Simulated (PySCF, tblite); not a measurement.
**C₉H₉OP: geometry, infrared bands and NMR shifts**

What infrared bands and NMR shifts should C₉H₉OP (`C=CP(C#CC)c1ccco1`) show?

Computed with tblite 0.8.0 and PySCF 2.14.0, with density-fitted response routines of our own, on a single molecule in the gas phase. Atoms are numbered from 0 throughout.

## (1) The molecule as given

20 atoms, charge 0, multiplicity 1; geometry from: force field or distance geometry start.

Bonds of the start (Å): C0–C1 1.34, C1–P2 1.86, P2–C3 1.82, C3–C4 1.21, C4–C5 1.45, P2–C6 1.84, C6–C7 1.38, C7–C8 1.42, C8–C9 1.37, C9–O10 1.36, O10–C6 1.37, C0–H11 1.08, C0–H12 1.07, C1–H13 1.08, C5–H14 1.10, C5–H15 1.10, C5–H16 1.09, C7–H17 1.07, C8–H18 1.08, C9–H19 1.07.

## (2) Geometry optimisation with GFN2-xTB

What the job is given:

```
{"job": {"kind": "relax", "xc": "GFN2-xTB", "basis": "xTB"}, "charge": 0, "multiplicity": 1}
C      1.042800     2.503500    -1.958300
C      0.092800     1.603900    -1.663300
P     -0.489200     1.405500     0.091600
C      0.985300     0.637900     0.824600
C      1.957600     0.121200     1.328400
C      3.140100    -0.497600     1.906200
C     -1.582000    -0.058300    -0.092100
C     -1.858200    -0.979200     0.902600
C     -2.749200    -1.930400     0.328500
C     -2.970500    -1.517200    -0.962200
O     -2.268300    -0.384900    -1.227400
H      1.481600     3.148400    -1.208100
H      1.370600     2.620700    -2.971400
H     -0.317600     0.984900    -2.449100
H      3.485600     0.077600     2.781900
H      2.927400    -1.518700     2.244100
H      3.965000    -0.531600     1.187300
H     -1.476900    -0.987000     1.907500
H     -3.189100    -2.792800     0.807200
H     -3.553000    -1.895100    -1.781100
```

The run is started by

```sh
$ OMP_NUM_THREADS=1 python probes_run.py task.json out
```

The driver reads the jobs from task.json and runs them one after another.

Log:

```text
step      E/eV     max force
  0    -824.94021    1.145
  1    -824.98329    0.965
  2    -825.01436    0.446
  3    -825.04716    0.373
  4    -825.06063    0.418
  5    -825.07249    0.877
  6    -825.08327    0.493
  7    -825.09130    0.254
  8    -825.09784    0.166
  9    -825.10162    0.145
 10    -825.10463    0.115
 11    -825.10615    0.094
 12    -825.10774    0.103
 13    -825.10972    0.131
 14    -825.11148    0.105
 15    -825.11260    0.080
 16    -825.11340    0.076
 17    -825.11425    0.072
 18    -825.11522    0.077
 19    -825.11611    0.069
 20    -825.11678    0.058
 21    -825.11729    0.045
 22    -825.11771    0.047
 23    -825.11804    0.048
 24    -825.11833    0.041
 25    -825.11866    0.056
 26    -825.11915    0.063
 27    -825.11981    0.071
 28    -825.12056    0.068
 29    -825.12125    0.065
 30    -825.12183    0.062
 31    -825.12236    0.059
 32    -825.12289    0.051
 33    -825.12338    0.046
 34    -825.12380    0.055
 35    -825.12415    0.043
 36    -825.12446    0.040
 37    -825.12474    0.040
 38    -825.12500    0.039
 39    -825.12524    0.039
 40    -825.12547    0.033
 41    -825.12571    0.041
 42    -825.12602    0.054
 43    -825.12646    0.063
 44    -825.12694    0.062
 45    -825.12734    0.036
 46    -825.12758    0.029
 47    -825.12776    0.031
 48    -825.12792    0.033
 49    -825.12810    0.031
 50    -825.12828    0.033
 51    -825.12849    0.037
 52    -825.12879    0.053
 53    -825.12914    0.057
 54    -825.12946    0.043
 55    -825.12971    0.032
 56    -825.12992    0.035
 57    -825.13017    0.041
 58    -825.13051    0.050
 59    -825.13090    0.048
 60    -825.13135    0.054
 61    -825.13193    0.059
 62    -825.13273    0.081
 63    -825.13392    0.120
 64    -825.13556    0.137
 65    -825.13758    0.112
 66    -825.13873    0.196
 67    -825.14056    0.147
 68    -825.14347    0.106
 69    -825.14602    0.101
 70    -825.14816    0.096
 71    -825.14992    0.194
 72    -825.15182    0.108
 73    -825.15363    0.102
 74    -825.15573    0.102
 75    -825.15730    0.114
 76    -825.15926    0.128
 77    -825.16064    0.102
 78    -825.16193    0.108
 79    -825.16354    0.119
 80    -825.16527    0.084
 81    -825.16646    0.099
 82    -825.16823    0.122
 83    -825.16952    0.119
 84    -825.17116    0.109
 85    -825.17190    0.120
 86    -825.17262    0.064
 87    -825.17342    0.062
 88    -825.17427    0.081
 89    -825.17482    0.098
 90    -825.17514    0.051
 91    -825.17542    0.034
 92    -825.17576    0.047
 93    -825.17604    0.044
 94    -825.17640    0.043
 95    -825.17672    0.048
 96    -825.17703    0.043
 97    -825.17738    0.057
 98    -825.17771    0.048
 99    -825.17823    0.061
100    -825.17875    0.065
101    -825.17953    0.069
102    -825.18008    0.069
103    -825.18089    0.069
104    -825.18145    0.059
105    -825.18184    0.066
106    -825.18225    0.080
107    -825.18286    0.052
108    -825.18355    0.056
109    -825.18387    0.052
110    -825.18413    0.044
111    -825.18436    0.038
112    -825.18455    0.032
113    -825.18469    0.037
114    -825.18482    0.031
115    -825.18505    0.028
116    -825.18520    0.031
117    -825.18539    0.029
118    -825.18554    0.033
119    -825.18567    0.030
120    -825.18575    0.022
121    -825.18582    0.022
122    -825.18588    0.024
123    -825.18593    0.023
124    -825.18596    0.020
125    -825.18600    0.022
126    -825.18605    0.023
127    -825.18612    0.028
128    -825.18619    0.029
129    -825.18629    0.033
130    -825.18640    0.031
131    -825.18654    0.028
132    -825.18669    0.027
133    -825.18683    0.024
134    -825.18691    0.023
135    -825.18700    0.027
136    -825.18713    0.034
137    -825.18739    0.046
138    -825.18771    0.041
139    -825.18801    0.033
140    -825.18822    0.022
141    -825.18829    0.017
142    -825.18834    0.019
143    -825.18838    0.014
144    -825.18841    0.013
145    -825.18844    0.012
146    -825.18847    0.012
147    -825.18850    0.011
148    -825.18853    0.014
149    -825.18856    0.014
150    -825.18858    0.012
151    -825.18860    0.011
152    -825.18861    0.007
```

The steps of the relaxation: (not every step is listed)

```csv
step,energy from step 0 (eV),largest force (eV/Å)
0,0.0000,1.1451
1,-0.0431,0.9645
2,-0.0742,0.4463
3,-0.1069,0.3732
4,-0.1204,0.4184
5,-0.1323,0.8772
6,-0.1431,0.4934
7,-0.1511,0.2541
8,-0.1576,0.1662
21,-0.1771,0.0454
34,-0.1836,0.0549
47,-0.1875,0.0307
60,-0.1911,0.0536
73,-0.2134,0.1019
86,-0.2324,0.0638
99,-0.2380,0.0609
112,-0.2443,0.0324
125,-0.2458,0.0217
138,-0.2475,0.0411
147,-0.2483,0.0114
148,-0.2483,0.0143
149,-0.2484,0.0140
150,-0.2484,0.0123
151,-0.2484,0.0112
152,-0.2484,0.0071
```

Close pairs (by a distance rule), those that changed most:

```csv
bond,before (Å),after (Å),change (Å)
P2–C3,1.817,1.763,-0.054
C1–P2,1.860,1.828,-0.032
C0–C1,1.341,1.322,-0.019
P2–C6,1.836,1.818,-0.018
C9–O10,1.358,1.342,-0.016
C6–C7,1.383,1.367,-0.016
C6–O10,1.366,1.352,-0.014
C5–H14,1.103,1.090,-0.013
```

The next job starts from the end point, and lists it.

## (3) Infrared spectrum with GFN2-xTB

What the job is given:

```
{"job": {"kind": "ir", "xc": "GFN2-xTB", "basis": "xTB"}, "charge": 0, "multiplicity": 1}
C      1.195113     1.796940    -1.963654
C     -0.056264     1.662001    -1.558769
P     -0.584937     1.490280     0.182670
C      0.861090     0.750701     0.868986
C      1.854688     0.368181     1.433501
C      3.045264    -0.154928     2.064017
C     -1.536668    -0.042400    -0.039577
C     -1.396031    -1.316879     0.435311
C     -2.527169    -2.030508    -0.024454
C     -3.274233    -1.139514    -0.730350
O     -2.687944     0.067959    -0.739587
H      2.017824     1.758362    -1.268015
H      1.447669     1.943584    -3.002028
H     -0.883304     1.718051    -2.257958
H      3.311091     0.459808     2.923891
H      2.870761    -1.176922     2.400287
H      3.874576    -0.153908     1.356536
H     -0.584268    -1.687194     1.026840
H     -2.750024    -3.063860     0.147411
H     -4.202381    -1.239076    -1.258093
```

Log:

```text
mode    cm-1     km/mol
  1     -22.2      0.01
  2      23.8      0.08
  3      54.5      0.34
  4      58.2      0.29
  5      80.7      0.61
  6     118.7      0.65
  7     188.8      0.87
  8     227.3      0.83
  9     266.1      1.50
 10     270.0      2.81
 11     299.9      0.07
 12     326.6      0.91
 13     382.8      2.19
 14     472.6     11.31
 15     546.8     16.21
 16     583.5      1.94
 17     594.1     21.43
 18     632.8      3.76
 19     689.9     16.87
 20     762.9      9.77
 21     815.7      7.37
 22     843.3      0.82
 23     857.6      0.75
 24     890.0     11.77
 25     904.4      4.86
 26     995.6      6.96
 27    1006.7     18.75
 28    1017.3      6.51
 29    1019.2      8.68
 30    1035.0     23.19
 31    1085.5      2.17
 32    1101.0      4.51
 33    1113.0      9.74
 34    1175.2     25.96
 35    1214.6      1.48
 36    1235.3     16.31
 37    1360.4      3.41
 38    1385.0      2.37
 39    1394.1      0.22
 40    1441.2     20.89
 41    1449.9      5.91
 42    1450.7      6.48
 43    1552.9      2.39
 44    1655.8      1.53
 45    2320.9    104.87
 46    3000.3     17.84
 47    3001.2     18.20
 48    3008.6     25.62
 49    3023.3     12.50
 50    3081.6     26.43
 51    3109.8     29.69
 52    3162.8      5.57
 53    3179.5     26.88
 54    3190.2     12.26
```

The strongest bands and the atoms that carry them (share of the mass-weighted mode):

```
cm⁻¹  km/mol                                 atoms
 594    21.4                      P2 38 %, C5 13 %
1035    23.2                    H17 47 %, H18 26 %
1175    26.0  C6 28 %, H19 20 %, O10 20 %, C7 12 %
2321   104.9                      C4 54 %, C3 45 %
3009    25.6          H15 37 %, H14 36 %, H16 26 %
3082    26.4                    H12 73 %, H11 22 %
3110    29.7                    H11 71 %, H12 19 %
3180    26.9          H18 58 %, H17 22 %, H19 12 %
```

## (4) Shielding tensors: PBE0/pcSseg-1

Settings changed since step 3:

```diff
@@ -1,2 +1,2 @@
-{"job": {"kind": "ir", "xc": "GFN2-xTB", "basis": "xTB"}, "charge": 0, "multiplicity": 1}
+{"job": {"kind": "nmr", "xc": "PBE0", "basis": "pcSseg-1"}, "charge": 0, "multiplicity": 1}
 C      1.195113     1.796940    -1.963654
```

With the program's defaults for keys left out, this is: GIAO PBE0/pcSseg-1 NMR shielding, non-relativistic, gas phase.

Log:

```text
coarse grid: 18064 points
cycle   1  E = -763.9828828329  dE =  1.964e+00  |g| = 5.796e-01  |ddm| = 4.701e+00
cycle   2  E = -763.9584101168  dE =  2.447e-02  |g| = 6.733e-01  |ddm| = 1.250e+00
cycle   3  E = -764.0600679504  dE = -1.017e-01  |g| = 1.064e-01  |ddm| = 7.234e-01
cycle   4  E = -764.0622119495  dE = -2.144e-03  |g| = 5.174e-02  |ddm| = 1.449e-01
cycle   5  E = -764.0628174957  dE = -6.055e-04  |g| = 1.698e-02  |ddm| = 5.548e-02
cycle   6  E = -764.0628720538  dE = -5.456e-05  |g| = 6.398e-03  |ddm| = 1.788e-02
cycle   7  E = -764.0628798957  dE = -7.842e-06  |g| = 2.382e-03  |ddm| = 7.526e-03
final grid: 172360 points
cycle   8  E = -764.1411881993  dE = -3.562e-05  |g| = 1.282e-02  |ddm| = 5.586e-02
cycle   9  E = -764.1411375562  dE =  5.064e-05  |g| = 2.038e-02  |ddm| = 2.693e-02
cycle  10  E = -764.1412210776  dE = -8.352e-05  |g| = 3.312e-03  |ddm| = 1.801e-02
cycle  11  E = -764.1412236809  dE = -2.603e-06  |g| = 6.270e-04  |ddm| = 3.036e-03
cycle  12  E = -764.1412237611  dE = -8.018e-08  |g| = 2.682e-04  |ddm| = 7.001e-04
cycle  13  E = -764.1412237763  dE = -1.521e-08  |g| = 7.892e-05  |ddm| = 2.780e-04
cycle  14  E = -764.1412237777  dE = -1.388e-09  |g| = 2.736e-05  |ddm| = 1.103e-04
cycle  15  E = -764.1412237779  dE = -1.853e-10  |g| = 9.066e-06  |ddm| = 4.585e-05
converged SCF energy = -764.1412237779

GIAO shielding tensors (ppm)
atom      isotropic    diamagn.    paramagn.     s11        s22        s33       span
  0 C       58.219     254.572    -196.353    -58.204     62.329    170.533    228.737
  1 C       42.375     262.946    -220.571    -74.448     48.787    152.787    227.235
  2 P      374.639     966.372    -591.733    333.595    373.707    416.616     83.021
  3 C      107.244     270.799    -163.555     19.063     27.248    275.423    256.360
  4 C       70.444     275.683    -205.239    -23.635     -3.579    238.547    262.181
  5 C      180.515     254.980     -74.465    171.972    172.822    196.750     24.778
  6 C       28.593     263.605    -235.013    -39.177     30.742     94.213    133.390
  7 C       65.903     254.099    -188.196    -21.790     61.834    157.666    179.456
  8 C       69.390     258.042    -188.652    -18.987     64.729    162.428    181.415
  9 C       35.629     251.755    -216.126    -41.769     43.842    104.815    146.583
 10 O       29.542     399.060    -369.519   -105.484    -64.681    258.791    364.275
 11 H       25.552      32.939      -7.386     21.964     24.638     30.054      8.090
 12 H       25.678      28.900      -3.222     22.539     24.783     29.712      7.172
 13 H       25.086      31.241      -6.154     22.611     24.040     28.608      5.998
 14 H       29.376      26.598       2.779     24.230     27.494     36.405     12.174
 15 H       29.386      32.124      -2.738     23.997     28.125     36.035     12.038
 16 H       29.370      30.268      -0.898     24.141     27.869     36.099     11.958
 17 H       24.678      36.373     -11.695     20.915     24.161     28.957      8.043
 18 H       25.054      31.672      -6.618     23.015     25.649     26.500      3.485
 19 H       24.005      29.067      -5.063     21.093     24.877     26.044      4.951
```

Run time: 60 s. Hardware: 1 thread of Arm Neoverse V2, shared host; peak memory 1 GiB.

The references, computed at this level on geometries of the same kind, shield at (ppm): 1H TMS 31.72, 13C TMS 186.9, 17O H2O 336.1, 31P H3PO4 318.4. Their shielding less the atom's gives the shift. The references are single molecules in the gas phase, so shifts against H2O, NH3 or PH3 are not on the usual liquid scales. Atoms listed in one row are averaged.

```
        atoms                                          environment  σ (ppm)  δ (ppm)  δ scaled to CDCl3
           C6  substituted aromatic carbon next to the ring oxygen     28.6    158.3              152.6
           C9                  aromatic CH next to the ring oxygen     35.6    151.3              145.7
           C1                                            alkene CH     42.4    144.5              139.2
           C0                                 terminal =CH2 carbon     58.2    128.7              123.7
           C7                                          aromatic CH     65.9    121.0              116.2
           C8                                          aromatic CH     69.4    117.5              112.8
           C4                                        alkyne carbon     70.4    116.5              111.8
           C3                                        alkyne carbon    107.2     79.7               75.9
           C5                            propargylic methyl carbon    180.5      6.4                4.3
          H19   hydrogen on an aromatic CH next to the ring oxygen    24.00     7.71               7.38
          H17                           hydrogen on an aromatic CH    24.68     7.04               6.74
          H18                           hydrogen on an aromatic CH    25.05     6.66               6.39
          H13                             hydrogen on an alkene CH    25.09     6.63               6.36
          H11                   hydrogen on a terminal =CH2 carbon    25.55     6.16               5.92
          H12                   hydrogen on a terminal =CH2 carbon    25.68     6.04               5.80
H14, H15, H16              hydrogen on a propargylic methyl carbon    29.38     2.34               2.31
           P2                             phosphorus bonded to 3 C    374.6    -56.3                  –
          O10                                 aromatic ring oxygen     29.5    306.5                  –
```

The scaled column applies a straight-line fit of computed shieldings to shifts measured in CDCl3 (root-mean-square error 0.16 ppm for H, 1.9 ppm for C).

The run also stored atomic charges by several schemes (e):

```csv
atoms,Mulliken,IAO,Hirshfeld,ESP fit
C0,-0.13,-0.30,-0.10,-0.47
C1,-0.45,-0.34,-0.10,-0.03
P2,0.87,0.62,0.18,-0.03
C3,-0.33,-0.32,-0.12,-0.23
C4,-0.32,-0.01,-0.02,0.16
C5,-0.17,-0.44,-0.09,-0.57
C6,-0.08,-0.05,0.00,0.14
C7,-0.13,-0.22,-0.09,-0.17
C8,-0.15,-0.22,-0.09,-0.30
C9,0.15,0.00,0.00,-0.07
O10,-0.38,-0.23,-0.06,-0.12
```

Mayer bond orders: C0–C1 1.98, C1–P2 0.90, P2–C3 0.92, C3–C4 2.73, C4–C5 1.20, P2–C6 0.83, C6–C7 1.57, C7–C8 1.27, C8–C9 1.60, C9–O10 1.09, O10–C6 1.02.

Ring of atoms C6, C7, C8, C9, O10: NICS(0) -11.5, NICS(1) -10.2, NICS(1)zz -25.9 ppm.

## (5) Outcome

| quantity | value |
| --- | --- |
| strongest single infrared mode (GFN2-xTB) | 2321 cm⁻¹, 105 km/mol |
| zero-point energy (GFN2-xTB) | 92.4 kcal/mol |
| 13C shifts against TMS (PBE0/pcSseg-1) | 158.3, 151.3, 144.5, 128.7, 121.0, 117.5, 116.5, 79.7, 6.4 ppm |
| 1H shifts against TMS (PBE0/pcSseg-1) | 7.71, 7.04, 6.66, 6.63, 6.16, 6.04, 2.34 ppm |
| 31P shifts against H3PO4 (PBE0/pcSseg-1) | -56.3 ppm |
| 17O shifts against H2O (PBE0/pcSseg-1) | 306.5 ppm |

What this shows: Relaxing lowered the energy by 0.248 eV in 152 steps; the bonded pair that moved most is P2–C3, from 1.817 to 1.763 Å. The lowest mode is imaginary (22i cm⁻¹), so the xTB geometry is not a minimum. The strongest single mode, at 2321 cm⁻¹, moves mainly C4 and C3. Unscaled tight-binding wavenumbers are off by several per cent, some by more. Its intensities can rank the bands wrongly. At PBE0/pcSseg-1: The largest span, 364 ppm, is at O10, where the paramagnetic term is -370 ppm. NICS(1)zz of -26 ppm above the planar ring from C6 marks a diatropic (aromatic) ring current.
